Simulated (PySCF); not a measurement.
# C₃H₆AlClNS−, a complex of two parts: NMR shifts, part 2 of 2

PySCF 2.14.0. Atoms count from 0, parts from 1. The steps go on from the part before.

## 6. Shielding tensors: 1275 fs

The job: settings as JSON, then the geometry in Å.

```
{"job": {"kind": "nmr", "xc": "PBE0", "basis": "pcSseg-1", "pop": false}, "charge": -1, "multiplicity": 1, "parts": [{"atoms": "0-9", "charge": 0, "multiplicity": 1}, {"atoms": "10-12", "charge": -1, "multiplicity": 1}]}
C      1.515355    -0.890075    -0.452495
Al    -0.055365     0.322386    -0.786480
C      0.741791     2.010734    -1.577267
Cl    -1.596300    -0.510219    -1.913979
H      2.269187    -0.460536     0.258671
H      2.063772    -1.103314    -1.387686
H      1.250087    -1.870648    -0.057225
H      1.788754     2.151829    -1.265003
H      0.224799     2.932832    -1.254557
H      0.720352     2.051937    -2.672726
S     -1.706552     0.771207     3.554242
C     -1.226797     0.802023     2.048176
N     -0.831671     0.685290     0.928257
```

With the program's defaults for keys left out, this is: GIAO PBE0/pcSseg-1 NMR shielding, non-relativistic, gas phase.

Output:

```text
coarse grid: 12912 points
cycle   1  E = -1272.8920832603  dE =  3.929e-01  |g| = 6.604e-01  |ddm| = 3.335e+00
cycle   2  E = -1272.7643014386  dE =  1.278e-01  |g| = 1.009e+00  |ddm| = 1.431e+00
cycle   3  E = -1272.9881647052  dE = -2.239e-01  |g| = 2.937e-01  |ddm| = 8.650e-01
cycle   4  E = -1273.0084243511  dE = -2.026e-02  |g| = 4.463e-02  |ddm| = 2.389e-01
cycle   5  E = -1273.0088016382  dE = -3.773e-04  |g| = 2.228e-02  |ddm| = 6.032e-02
cycle   6  E = -1273.0089247980  dE = -1.232e-04  |g| = 6.298e-03  |ddm| = 2.582e-02
cycle   7  E = -1273.0089362610  dE = -1.146e-05  |g| = 1.413e-03  |ddm| = 8.158e-03
cycle   8  E = -1273.0089366541  dE = -3.930e-07  |g| = 2.576e-04  |ddm| = 1.322e-03
final grid: 112232 points
cycle   9  E = -1273.0483390044  dE = -1.891e-05  |g| = 8.760e-03  |ddm| = 2.094e-02
cycle  10  E = -1273.0483010192  dE =  3.799e-05  |g| = 1.447e-02  |ddm| = 2.057e-02
cycle  11  E = -1273.0483548354  dE = -5.382e-05  |g| = 3.643e-03  |ddm| = 1.504e-02
cycle  12  E = -1273.0483578970  dE = -3.062e-06  |g| = 5.201e-04  |ddm| = 2.573e-03
cycle  13  E = -1273.0483579514  dE = -5.444e-08  |g| = 1.844e-04  |ddm| = 5.735e-04
cycle  14  E = -1273.0483579600  dE = -8.623e-09  |g| = 3.438e-05  |ddm| = 1.727e-04
cycle  15  E = -1273.0483579603  dE = -2.469e-10  |g| = 9.908e-06  |ddm| = 3.595e-05
converged SCF energy = -1273.0483579603

GIAO shielding tensors (ppm)
atom      isotropic    diamagn.    paramagn.     s11        s22        s33       span
  0 C      191.026     250.610     -59.584    184.692    193.663    194.724     10.031
  1 Al     437.777     794.415    -356.638    397.724    446.191    469.416     71.693
  2 C      193.941     249.005     -55.063    188.697    196.142    196.985      8.288
  3 Cl     998.013    1149.922    -151.908    941.359    998.136   1054.545    113.187
  4 H       32.115      31.434       0.682     28.694     29.538     38.114      9.420
  5 H       32.647      30.833       1.814     29.035     30.130     38.776      9.741
  6 H       32.734      32.034       0.700     28.753     30.104     39.345     10.592
  7 H       32.730      31.034       1.697     28.498     30.806     38.887     10.389
  8 H       32.544      29.940       2.605     28.332     30.223     39.079     10.747
  9 H       32.843      29.742       3.101     28.710     30.403     39.415     10.705
 10 S      779.626    1057.862    -278.236    649.464    660.740   1028.676    379.212
 11 C       39.866     266.435    -226.569    -79.442    -77.369    276.408    355.850
 12 N       92.767     333.637    -240.870    -41.489    -36.373    356.165    397.654
```

It took 22 s on 1 thread of Arm Neoverse V2, shared host; peak memory 0.79 GiB.

In short: δ C11 147.1, C0 -4.1, C2 -7.0, Al1 52.2, H4 -0.40, H8 -0.83 ppm.

## 7. NMR shieldings: 1500 fs

The job: settings as JSON, then the geometry in Å.

```
{"job": {"kind": "nmr", "xc": "PBE0", "basis": "pcSseg-1", "pop": false}, "charge": -1, "multiplicity": 1, "parts": [{"atoms": "0-9", "charge": 0, "multiplicity": 1}, {"atoms": "10-12", "charge": -1, "multiplicity": 1}]}
C      1.524265    -0.982900    -0.472332
Al     0.024603     0.330086    -0.706451
C      0.665823     2.112396    -1.394256
Cl    -1.560386    -0.188576    -1.955625
H      2.295630    -0.704085     0.262905
H      1.994631    -1.223885    -1.382986
H      1.063790    -1.927303    -0.124964
H      1.517173     2.419345    -0.776947
H     -0.104641     2.870852    -1.258880
H      0.948157     2.173256    -2.464580
S     -1.570426     0.968849     3.615718
C     -1.164548     0.645452     2.113654
N     -0.771686     0.560517     1.004135
```

With the program's defaults for keys left out, this is: GIAO PBE0/pcSseg-1 NMR shielding, non-relativistic, gas phase.

Output:

```text
coarse grid: 12912 points
cycle   1  E = -1272.8878499614  dE =  4.568e-01  |g| = 6.701e-01  |ddm| = 3.341e+00
cycle   2  E = -1272.7718707623  dE =  1.160e-01  |g| = 9.933e-01  |ddm| = 1.442e+00
cycle   3  E = -1272.9879544099  dE = -2.161e-01  |g| = 2.855e-01  |ddm| = 8.530e-01
cycle   4  E = -1273.0069387489  dE = -1.898e-02  |g| = 4.381e-02  |ddm| = 2.313e-01
cycle   5  E = -1273.0072970630  dE = -3.583e-04  |g| = 2.194e-02  |ddm| = 5.885e-02
cycle   6  E = -1273.0074174944  dE = -1.204e-04  |g| = 6.100e-03  |ddm| = 2.581e-02
cycle   7  E = -1273.0074282792  dE = -1.078e-05  |g| = 1.394e-03  |ddm| = 8.072e-03
cycle   8  E = -1273.0074286602  dE = -3.810e-07  |g| = 2.448e-04  |ddm| = 1.307e-03
final grid: 112232 points
cycle   9  E = -1273.0472611837  dE = -2.066e-05  |g| = 8.906e-03  |ddm| = 2.174e-02
cycle  10  E = -1273.0472267770  dE =  3.441e-05  |g| = 1.406e-02  |ddm| = 2.068e-02
cycle  11  E = -1273.0472776494  dE = -5.087e-05  |g| = 3.582e-03  |ddm| = 1.492e-02
cycle  12  E = -1273.0472806443  dE = -2.995e-06  |g| = 5.143e-04  |ddm| = 2.599e-03
cycle  13  E = -1273.0472806962  dE = -5.192e-08  |g| = 1.846e-04  |ddm| = 5.680e-04
cycle  14  E = -1273.0472807047  dE = -8.451e-09  |g| = 3.386e-05  |ddm| = 1.710e-04
cycle  15  E = -1273.0472807049  dE = -2.442e-10  |g| = 9.808e-06  |ddm| = 3.490e-05
converged SCF energy = -1273.0472807049

GIAO shielding tensors (ppm)
atom      isotropic    diamagn.    paramagn.     s11        s22        s33       span
  0 C      196.899     251.563     -54.664    193.920    196.206    200.571      6.651
  1 Al     434.295     794.788    -360.493    391.233    432.721    478.932     87.699
  2 C      192.825     250.748     -57.923    188.504    190.933    199.038     10.534
  3 Cl     989.975    1150.170    -160.195    934.021    985.085   1050.820    116.799
  4 H       32.562      31.567       0.996     28.702     29.775     39.210     10.507
  5 H       33.922      32.136       1.786     29.600     31.146     41.019     11.419
  6 H       32.628      31.543       1.085     28.697     30.411     38.775     10.078
  7 H       32.934      31.187       1.747     28.829     30.520     39.453     10.624
  8 H       32.765      30.840       1.925     28.894     30.687     38.713      9.819
  9 H       32.467      30.098       2.370     28.757     29.743     38.902     10.144
 10 S      782.377    1057.531    -275.154    653.530    665.314   1028.287    374.756
 11 C       41.374     265.843    -224.469    -77.538    -74.998    276.659    354.197
 12 N       93.878     333.182    -239.303    -39.777    -35.404    356.817    396.593
```

Run time: 22 s. Hardware: 1 thread of Arm Neoverse V2, shared host; peak memory 0.79 GiB.

In short: δ C11 145.6, C2 -5.9, C0 -10.0, Al1 55.7, H9 -0.75, H4 -0.85 ppm.

## 8. Side by side: NMR shifts

Shifts (ppm) of some atoms, chosen among heavy atoms and hydrogens apart, with basis size and wall time:

| frame | C11 | C0 | H8 | H5 | Cl3 | S10 | N12 | functions | time |
| --- | --- | --- | --- | --- | --- | --- | --- | --- | --- |
| 375 fs | 145.1 | -8.1 | -0.66 | -1.05 | -32 | -286 | 173.9 | 170 | 28 s |
| 600 fs | 142.8 | -7.8 | 0.21 | -0.83 | -35 | -297 | 168.1 | 170 | 21 s |
| 825 fs | 144.0 | -8.9 | -1.23 | -1.43 | -39 | -284 | 175.0 | 170 | 22 s |
| 1050 fs | 151.2 | -7.2 | -0.25 | -1.48 | -45 | -267 | 180.1 | 170 | 22 s |
| 1275 fs | 147.1 | -4.1 | -0.83 | -0.93 | -48 | -276 | 175.0 | 170 | 22 s |
| 1500 fs | 145.6 | -10.0 | -1.05 | -2.20 | -40 | -279 | 173.9 | 170 | 22 s |

## 9. Summary of results

What follows sums up all 2 parts.

| quantity | value |
| --- | --- |
| 13C shifts against TMS (PBE0/pcSseg-1, 375 fs) | 145.1, -4.5, -8.1 ppm |
| 1H shifts against TMS (PBE0/pcSseg-1, 375 fs) | -0.48, -0.59, -0.66, -0.93, -0.94, -1.05 ppm |
| 27Al shifts against AlH4- (PBE0/pcSseg-1, 375 fs) | 55.1 ppm |
| 35Cl shifts against HCl (PBE0/pcSseg-1, 375 fs) | -32 ppm |
| 33S shifts against CS2 (PBE0/pcSseg-1, 375 fs) | -286 ppm |
| 15N shifts against NH3 (PBE0/pcSseg-1, 375 fs) | 173.9 ppm |
| range of the shift of S10 | -297 to -267 ppm |

**Reading.** Shifts at one fixed geometry are not the observed spectrum, which averages over the motion. In the first frame run (375 fs): The widest tensor belongs to N12: span 400 ppm, with a paramagnetic part of -239 ppm. Across the 6 runs the shift of S10 moves most, between -297 (600 fs) and -267 ppm (1050 fs).
